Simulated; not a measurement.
# RbBr (rocksalt type): the dielectric function from several functionals, part 2 of 3

How does RbBr (rocksalt type) absorb light if electrons and holes don't interact? Plan: HSE06 for the gap; optics with PBE on 6×6×6; optics with r2SCAN on 6×6×6; optics with PBE and scissors to the HSE06 gap on 6×6×6; optics with PBE with spin-orbit coupling on 4×4×4.

Plane waves, PAW; no local fields, no excitons. Earlier steps stand in the parts before.

**4. Optics, r2SCAN**

The input, input.yaml:

```yaml
crystal:
  lattice:
    - [0.0, 3.4608261073, 3.4608261073]
    - [3.4608261073, 0.0, 3.4608261073]
    - [3.4608261073, 3.4608261073, 0.0]
  atoms:
    - { symbol: Rb, position: [0.0, 0.0, 0.0] }
    - { symbol: Br, position: [0.5, 0.5, 0.5] }
kpoints:
  mp_grid: { grid: [6, 6, 6] }
hamiltonian:
  xc: r2scan
scf:
  occupations: { method: fixed }
output:
  optics:
    e_range: [0, 19]
    de: 0.05
    sigma: 0.1
    bands: { spectra_wanted_up_to: 19 }
```

The run is started by

```console
> dft run input.yaml --threads 4 --pin off --max-ram 3686MiB --backend cpu --events-out ev --progress --plain --runs-dir out
```

Standard output:

```text
Warning: RAYON_NUM_THREADS=4 ignored (pool sized by the plan → 4); use --threads N
Engine: dft, aarch64-unknown-linux-gnu
Pseudopotentials: kind: paw
Pseudopotential: Rb, paw, valence charge 9, recommended cutoff 500 eV (meta_gga), Rb.paw
Pseudopotential: Br, paw, valence charge 7, recommended cutoff 500 eV (meta_gga), Br.paw
Functional definition: r2SCAN
  parameter k0 = 0.174
  parameter k1 = 0.065
  parameter a1 = 4.9479
  exchange = r2scan_x(k0 = k0, k1 = k1, a1 = a1)
  correlation = r2scan_c
Crystal: 2 atoms, lattice volume = 82.903 Å³
Basis set: ecut = 500 eV, 2085 PW (Γ), exchange–correlation on 144×144×144 points (64 copies of the dense FFT grid, shifted against one another)
Bands: 12, of which v1, the nominal top of the filled ones, is band 8 counted from 1 (7 counted from 0)
Symmetry: 48 space group operations
Space group: Fm-3m (ITA 225), of the structure as read, at distance tolerance 4.4e-5 Å
k-points: 16 of 216
Non-local potential: Rb, projectors of the file, l = 0: 3, l = 1: 2, l = 2: 2
Non-local potential: Br, projectors of the file, l = 0: 2, l = 1: 2, l = 2: 2
PAW form: soft (Blöchl's): semilocal exchange-correlation on the pseudo side does not see the compensation charge
PAW frozen core: Rb, regenerated for the run's functional (the file was generated under x = pbe(κ = 0.804, μ = 0.2195149727645171), c = pbe(β = 0.06672455060314922))
PAW frozen core: Br, regenerated for the run's functional (the file was generated under x = pbe(κ = 0.804, μ = 0.2195149727645171), c = pbe(β = 0.06672455060314922))
PAW one-centre angular grid: Rb, 302 points (default); XC on 160 Gauss nodes
PAW one-centre angular grid: Br, 302 points (default); XC on 160 Gauss nodes
Initial density: superposition of atomic densities (neutral atoms: chi_scale 0, normalization atom), corrected by the library's trained network
Initial wavefunctions: pseudopotential atomic-orbital guess
Functional: x = r2scan, c = r2scan; τ floored in thin density (d = 2e-4 eV/Å³)
SCF iter   1: F=—  HF=-6074.816207 eV  |F-HF|=—  |Δ(HF+E_count)|=         —  Δρ=2.49e-3  dr2=2.39e-3  dr2_τ=2.64e-3  ethr=1.77e-3  ⟨swp⟩=6.4  Hψ=1143  notcnv=0  defer=27
preconditioner: auto → none  [insulator: Δε(μ)=4.985 eV  Ē_g=14.148 eV  n_scr=14 (ndim 8)  ℏωp=15.3 eV  f_vac=0.087  ε∞_Penn≈2.2]
SCF iter   2: F=—  HF=-6074.832718 eV  |F-HF|=—  |Δ(HF+E_count)|=   1.65e-2  Δρ=1.37e-3  dr2=4.50e-4  dr2_τ=8.77e-5  ethr=1.49e-5  ⟨swp⟩=3.3  Hψ=527  notcnv=0  defer=30
SCF iter   3: F=—  HF=-6074.832984 eV  |F-HF|=—  |Δ(HF+E_count)|=   2.66e-4  Δρ=2.78e-4  dr2=4.15e-5  dr2_τ=1.14e-5  ethr=2.81e-6  ⟨swp⟩=2.3  Hψ=320  notcnv=0  defer=30
SCF iter   4: F=—  HF=-6074.832993 eV  |F-HF|=—  |Δ(HF+E_count)|=   8.64e-6  Δρ=2.16e-5  dr2=4.90e-7  dr2_τ=5.37e-8  ethr=2.60e-7  ⟨swp⟩=2.1  Hψ=276  notcnv=0  defer=30
SCF iter   5: F=—  HF=-6074.832991 eV  |F-HF|=—  |Δ(HF+E_count)|=   1.51e-6  Δρ=7.23e-6  dr2=2.36e-8  dr2_τ=1.42e-8  ethr=3.06e-9  ⟨swp⟩=2.2  Hψ=335  notcnv=0  defer=12
SCF iter   6: F=—  HF=-6074.832991 eV  |F-HF|=—  |Δ(HF+E_count)|=   3.71e-8  Δρ=2.38e-6  dr2=2.21e-9  dr2_τ=1.47e-9  ethr=1.47e-10  ⟨swp⟩=2.0  Hψ=320  notcnv=0  defer=11
SCF iter   7: F=—  HF=-6074.832991 eV  |F-HF|=—  |Δ(HF+E_count)|=   2.32e-9  Δρ=4.63e-7  dr2=7.75e-11  dr2_τ=4.21e-12  ethr=1.38e-11  ⟨swp⟩=2.0  Hψ=304  notcnv=0  defer=12
SCF iter   8: F=-6074.832991 eV  HF=-6074.832991 eV  |F-HF|=1.82e-12  |Δ(HF+E_count)|=  1.91e-11  Δρ=7.97e-8  dr2=2.83e-12  dr2_τ=2.97e-13  ethr=1.00e-12  ⟨swp⟩=6.0  Hψ=937  notcnv=0
SCF 1 converged in 8 iterations: F = -6074.832991 eV  dr2 = 2.83e-12
NSCF: frozen V_eff on 16 k-points
Optics k sum: 0 of 16 k-points
[...]
NSCF: frozen V_eff on 1 k-points
NSCF: frozen V_eff on 1 k-points
output.optics: what the bands over the 41 summed would add to eps1, eps2 and the energy-loss function is held between a lower and an upper bound (4 Lanczos steps). eps1, eps2 and their loss function (loss_summed_bands) are given on every row as the summed bands alone make them. Along an axis, on a row where the two bounds hold the loss function to about 1 % of the greater of itself and 0.5 % of |1/eps|, its cell (loss_completed) is given, with the completed eps1 and eps2 that it is formed of (a cell that is left empty reads nan in the table and null in the record). The two bounds hold it so along every axis on all 381 rows up to 19.000 eV. The run works to bound the rows up to 19.000 eV and no higher ones: a peak of the loss function over that energy may be left empty with no warning. To have the run work for it, set output.optics.bands.spectra_wanted_up_to to a higher energy. perfect_screening_sum, loss_f_sum_n_eff and, beside carriers, perfect_screening_limit are those of loss_summed_bands: over the bounded function the two sums would run over rows that are not all bounded, and lack what the bands left out lay past the top of the energy grid. Bounded is said of the bands left out alone, which are those that the basis at basis.ecutwfc holds: it says nothing of that cutoff, of the k-point mesh, of what the sum inside its cells errs by (eps2_relative_error), of the factors of all_electron_strengths, nor of how far the SCF is converged. The bands left out are taken at the k-points, and what their mean over the points' cells stands off that by is in neither bound: the run's estimate of it, which the test of a row counts in, is 0.01 % of |eps| at the most among the values given; where the mean stood off by over 0.5 % the points' spread read 0.1 to 3 times that
SCF converged after 8 iterations
Free energy (F): -6074.832991 eV
Harris-Foulkes:  -6074.832991 eV  (|F-HF|=1.82e-12)
Internal energy: -6074.832991 eV  (E = F + TS)
E sigma→0 (E₀):  -6074.832991 eV
Fermi energy:    0.620511 eV
--- Per-component energies (eV) ---
  E_band       = -120.663622
  E_kinetic    = 328.076785
  E_local      = -810.781267  (includes V_loc(G=0)·N_el)
  E_nonlocal   = 241.930660
  E_hartree    = 210.568532
  E_xc         = -376.603300
  E_vxc        = -267.215873  (∫ρ·V_xc dr)
  E_paw        = -4904.909127  (= ΣΔE_a)
  E_vpaw       = -48.070812  (= ΣTr[D̂ρ^β])
  E_aug_tail   = -0.000001  (compensation charges beyond the density's cutoff)
  E_vtau       = 14.259852  (kinetic-family band-sum trace: ∫τ·v_τ [+ j·A + Jᵃ·Aᵃ] dr)
  E_ewald      = -762.810153
  E_core_change = -0.305121  (= ΣΔE_core)
  E_smearing   = -0.000000  (= −TS)
  E_closure    = -0.000000  (closes the sum)
  Σ components = -6074.832991   (vs F -6074.832991, Δ=0.00e0)
--- Band table (eV; the first three rows and the last of 16) ---
  k-point 0: bands = ["-24.6326", "-11.9488", "-8.1417", "-8.1417", "-8.1417", "0.6205", "0.6205", "0.6205", "5.5135", "8.4957", "8.4957", "8.4957"]
  k-point 1: bands = ["-24.6306", "-11.9580", "-8.1433", "-8.1433", "-8.1300", "0.3445", "0.5355", "0.5355", "6.1274", "8.3023", "8.8268", "8.8268"]
  k-point 2: bands = ["-24.6265", "-11.9760", "-8.1463", "-8.1463", "-8.1068", "-0.1071", "0.3751", "0.3751", "7.3270", "8.3985", "9.7515", "9.7515"]
  k-point 15: bands = ["-24.6220", "-11.9159", "-8.2776", "-8.2292", "-8.1441", "0.2073", "0.2398", "0.3613", "7.4039", "9.0451", "9.1957", "10.3081"]
```

Run time: 7.5 s. Hardware: 4 threads of Arm Neoverse V1, shared host; peak memory 0.79 GiB.

From the head of optics.tsv:

```
# eps_inf(xx yy zz) = 2.598318 2.598318 2.598318
# eps_inf_bands = all
# eps_inf_summed_bands(xx yy zz) = 2.591759 2.591759 2.591759
# eps_inf_completed(xx yy zz) = 2.598318 2.598318 2.598318
# eps2_relative_error = 0.0016
# eps_inf_relative_error = 0.0046
# f_sum_n_eff(xx yy zz) = 15.668584 15.668584 15.668584 of n_electrons = 16.000000
# n_bands = 41
# n_bands_set_by = photon_energy
# valid_up_to_ev = 29.727031
# least_direct_gap_ev = 4.893002e0 at k(fractional) = 0.000000 0.000000 0.000000, k_point = 0, channel = 0, bands = 7 8 (counted from 0)
```

The dielectric function from optics.tsv (isotropic), one row in 18 (narrow peaks fall between the rows):

```
E (eV)  ε₂ xx  ε₁ xx
  4.65   0.00   3.32
  5.55   0.56   3.76
  6.45   1.60   4.47
  7.35   3.39   3.75
  8.25   2.05   1.25
  9.15   1.63   3.55
 10.05   3.86   0.66
 10.95   1.65  -0.38
 11.85   0.70   0.73
 12.75   0.85   1.00
 13.65   0.52   1.04
 14.55   0.88   2.66
 15.45   1.86   0.79
 16.35   1.45   0.33
 17.25   0.64   0.97
 18.15   1.80   1.61
```

Tallest peaks of ε₂: 4.6 at 7.60 eV, 4.5 at 9.85 eV, 2.7 at 18.55 eV.

**5. Optics, PBE + 1.15 eV scissors**

The scissors of 1.152 eV comes from the difference of HSE06 and PBE direct gaps in separate runs.

input.yaml, as its differences from that of step 4:

```diff
@@ -11,3 +11,3 @@
 hamiltonian:
-  xc: r2scan
+  xc: pbe
 scf:
@@ -20 +20,2 @@
     bands: { spectra_wanted_up_to: 19 }
+    scissors: 1.152
```

The run is started by

```console
> dft run input.yaml --threads 4 --pin off --max-ram 3686MiB --backend cpu --events-out ev --progress --plain --runs-dir out
```

Standard output:

```text
Warning: RAYON_NUM_THREADS=4 ignored (pool sized by the plan → 4); use --threads N
[... 9 set-up lines as earlier in the session ...]
Crystal: 2 atoms, lattice volume = 82.903 Å³
Basis set: ecut = 420 eV, 1639 PW (Γ)
Bands: 12, of which v1, the nominal top of the filled ones, is band 8 counted from 1 (7 counted from 0)
[... 2 set-up lines as earlier in the session ...]
k-points: 16 of 216
[... 8 set-up lines as earlier in the session ...]
SCF iter   1: F=—  HF=-6054.064704 eV  |F-HF|=—  |Δ(HF+E_count)|=         —  Δρ=2.44e-4  dr2=9.59e-5  ethr=1.77e-3  ⟨swp⟩=6.1  Hψ=1109  notcnv=0  defer=28
preconditioner: auto → none  [insulator: Δε(μ)=4.284 eV  Ē_g=13.288 eV  n_scr=14 (ndim 8)  ℏωp=15.3 eV  f_vac=0.087  ε∞_Penn≈2.3]
SCF iter   2: F=—  HF=-6054.064890 eV  |F-HF|=—  |Δ(HF+E_count)|=   1.86e-4  Δρ=7.70e-5  dr2=3.07e-6  ethr=6.00e-7  ⟨swp⟩=3.4  Hψ=600  notcnv=0  defer=30
SCF iter   3: F=—  HF=-6054.064905 eV  |F-HF|=—  |Δ(HF+E_count)|=   1.51e-5  Δρ=3.17e-5  dr2=4.73e-7  ethr=1.92e-8  ⟨swp⟩=2.5  Hψ=324  notcnv=0  defer=30
SCF iter   4: F=—  HF=-6054.064912 eV  |F-HF|=—  |Δ(HF+E_count)|=   6.99e-6  Δρ=3.26e-6  dr2=4.75e-9  ethr=2.96e-9  ⟨swp⟩=2.0  Hψ=305  notcnv=0  defer=27
SCF iter   5: F=—  HF=-6054.064913 eV  |F-HF|=—  |Δ(HF+E_count)|=   7.71e-8  Δρ=5.78e-7  dr2=2.08e-10  ethr=2.97e-11  ⟨swp⟩=2.0  Hψ=320  notcnv=0  defer=27
SCF iter   6: F=-6054.064913 eV  HF=-6054.064913 eV  |F-HF|=4.55e-12  |Δ(HF+E_count)|=   2.03e-9  Δρ=6.35e-8  dr2=2.61e-12  ethr=1.00e-12  ⟨swp⟩=8.0  Hψ=992  notcnv=0
SCF 1 converged in 6 iterations: F = -6054.064913 eV  dr2 = 2.61e-12
NSCF: frozen V_eff on 16 k-points
Optics k sum: 0 of 16 k-points
[...]
NSCF: frozen V_eff on 1 k-points
NSCF: frozen V_eff on 1 k-points
output.optics: what the bands over the 38 summed would add to eps1, eps2 and the energy-loss function is held between a lower and an upper bound (5 Lanczos steps). eps1, eps2 and their loss function (loss_summed_bands) are given on every row as the summed bands alone make them. Along an axis, on a row where the two bounds hold the loss function to about 1 % of the greater of itself and 0.5 % of |1/eps|, its cell (loss_completed) is given, with the completed eps1 and eps2 that it is formed of (a cell that is left empty reads nan in the table and null in the record). The two bounds hold it so along every axis on all 381 rows up to 19.000 eV. The run works to bound the rows up to 19.000 eV and no higher ones: a peak of the loss function over that energy may be left empty with no warning. To have the run work for it, set output.optics.bands.spectra_wanted_up_to to a higher energy. perfect_screening_sum, loss_f_sum_n_eff and, beside carriers, perfect_screening_limit are those of loss_summed_bands: over the bounded function the two sums would run over rows that are not all bounded, and lack what the bands left out lay past the top of the energy grid. Bounded is said of the bands left out alone, which are those that the basis at basis.ecutwfc holds: it says nothing of that cutoff, of the k-point mesh, of what the sum inside its cells errs by (eps2_relative_error), of the factors of all_electron_strengths, nor of how far the SCF is converged. The bands left out are taken at the k-points, and what their mean over the points' cells stands off that by is in neither bound: the run's estimate of it, which the test of a row counts in, is 0.01 % of |eps| at the most among the values given; where the mean stood off by over 0.5 % the points' spread read 0.1 to 3 times that
SCF converged after 6 iterations
Free energy (F): -6054.064913 eV
Harris-Foulkes:  -6054.064913 eV  (|F-HF|=4.55e-12)
Internal energy: -6054.064913 eV  (E = F + TS)
E sigma→0 (E₀):  -6054.064913 eV
Fermi energy:    1.024354 eV
--- Per-component energies (eV) ---
  E_band       = -110.584211
  E_kinetic    = 327.054384
  E_local      = -811.156783  (includes V_loc(G=0)·N_el)
  E_nonlocal   = 243.334754
  E_hartree    = 210.271886
  E_xc         = -396.194504
  E_vxc        = -241.859936  (∫ρ·V_xc dr)
  E_paw        = -4864.564495  (= ΣΔE_a)
  E_vpaw       = -48.500400  (= ΣTr[D̂ρ^β])
  E_aug_tail   = -0.000001  (compensation charges beyond the density's cutoff)
  E_ewald      = -762.810153
  E_smearing   = -0.000000  (= −TS)
  E_closure    = 0.000000  (closes the sum)
  Σ components = -6054.064913   (vs F -6054.064913, Δ=0.00e0)
--- Band table (eV; the first three rows and the last of 16) ---
  k-point 0: bands = ["-23.4541", "-11.1267", "-7.5255", "-7.5255", "-7.5255", "1.0244", "1.0244", "1.0244", "5.3150", "8.2976", "8.2976", "8.2976"]
  k-point 1: bands = ["-23.4521", "-11.1358", "-7.5274", "-7.5274", "-7.5155", "0.7368", "0.9371", "0.9371", "5.9355", "8.1592", "8.6156", "8.6156"]
  k-point 2: bands = ["-23.4481", "-11.1539", "-7.5311", "-7.5311", "-7.4956", "0.2792", "0.7732", "0.7732", "7.1726", "8.2744", "9.5002", "9.5002"]
  k-point 15: bands = ["-23.4438", "-11.0954", "-7.6629", "-7.6140", "-7.5303", "0.6169", "0.6350", "0.7675", "7.3367", "8.7688", "8.9367", "9.8521"]
```

Wall time 3.9 s (4 threads of Arm Neoverse V1, shared host); peak memory 0.61 GiB.

From the head of optics.tsv:

```
# eps_inf(xx yy zz) = 2.579118 2.579118 2.579118
# eps_inf_bands = all
# eps_inf_summed_bands(xx yy zz) = 2.570640 2.570640 2.570640
# eps_inf_completed(xx yy zz) = 2.579118 2.579118 2.579118
# eps2_relative_error = 0.0014
# eps_inf_relative_error = 0.0041
# f_sum_n_eff(xx yy zz) = 14.754893 14.754893 14.754893 of n_electrons = 16.000000
# n_bands = 38
# n_bands_set_by = photon_energy
# valid_up_to_ev = 28.100513
# least_direct_gap_ev = 4.290606e0 at k(fractional) = 0.000000 0.000000 0.000000, k_point = 0, channel = 0, bands = 7 8 (counted from 0)
```

The dielectric function from optics.tsv (isotropic), one row in 7 (narrow peaks fall between the rows):

```
E (eV)  ε₂ xx  ε₁ xx
  5.20   0.00   3.41
  5.55   0.25   3.79
  5.90   0.53   3.81
  6.25   0.70   3.89
  6.60   0.85   4.06
  6.95   1.19   4.61
  7.30   2.18   4.52
  7.65   2.83   4.19
  8.00   3.63   3.88
  8.35   4.56   0.89
  8.70   2.51   1.40
  9.05   1.58   1.50
  9.40   1.44   2.85
  9.75   3.17   3.52
 10.10   4.17   2.50
 10.45   4.09   0.33
 10.80   3.32  -0.24
 11.15   2.03  -0.69
 11.50   1.34  -0.29
 11.85   0.89   0.07
 12.20   0.71   0.61
 12.55   0.90   0.83
 12.90   0.85   0.78
 13.25   0.88   1.05
 13.60   0.92   0.80
 13.95   0.55   1.00
 14.30   0.40   1.29
 14.65   0.41   1.94
 15.00   1.51   2.84
 15.35   2.29   1.80
 15.70   2.00   0.88
 16.05   1.72   0.95
 16.40   1.77   0.88
 16.75   1.60   0.32
 17.10   1.28   0.54
 17.45   0.67   0.75
 17.80   0.80   1.44
 18.15   1.61   1.62
 18.50   2.27   1.46
 18.85   2.50   0.20
```

Tallest peaks of ε₂: 5.2 at 8.25 eV, 3.7 at 9.90 eV, 4.8 at 10.25 eV.

(Part 2 of 3 ends here.)
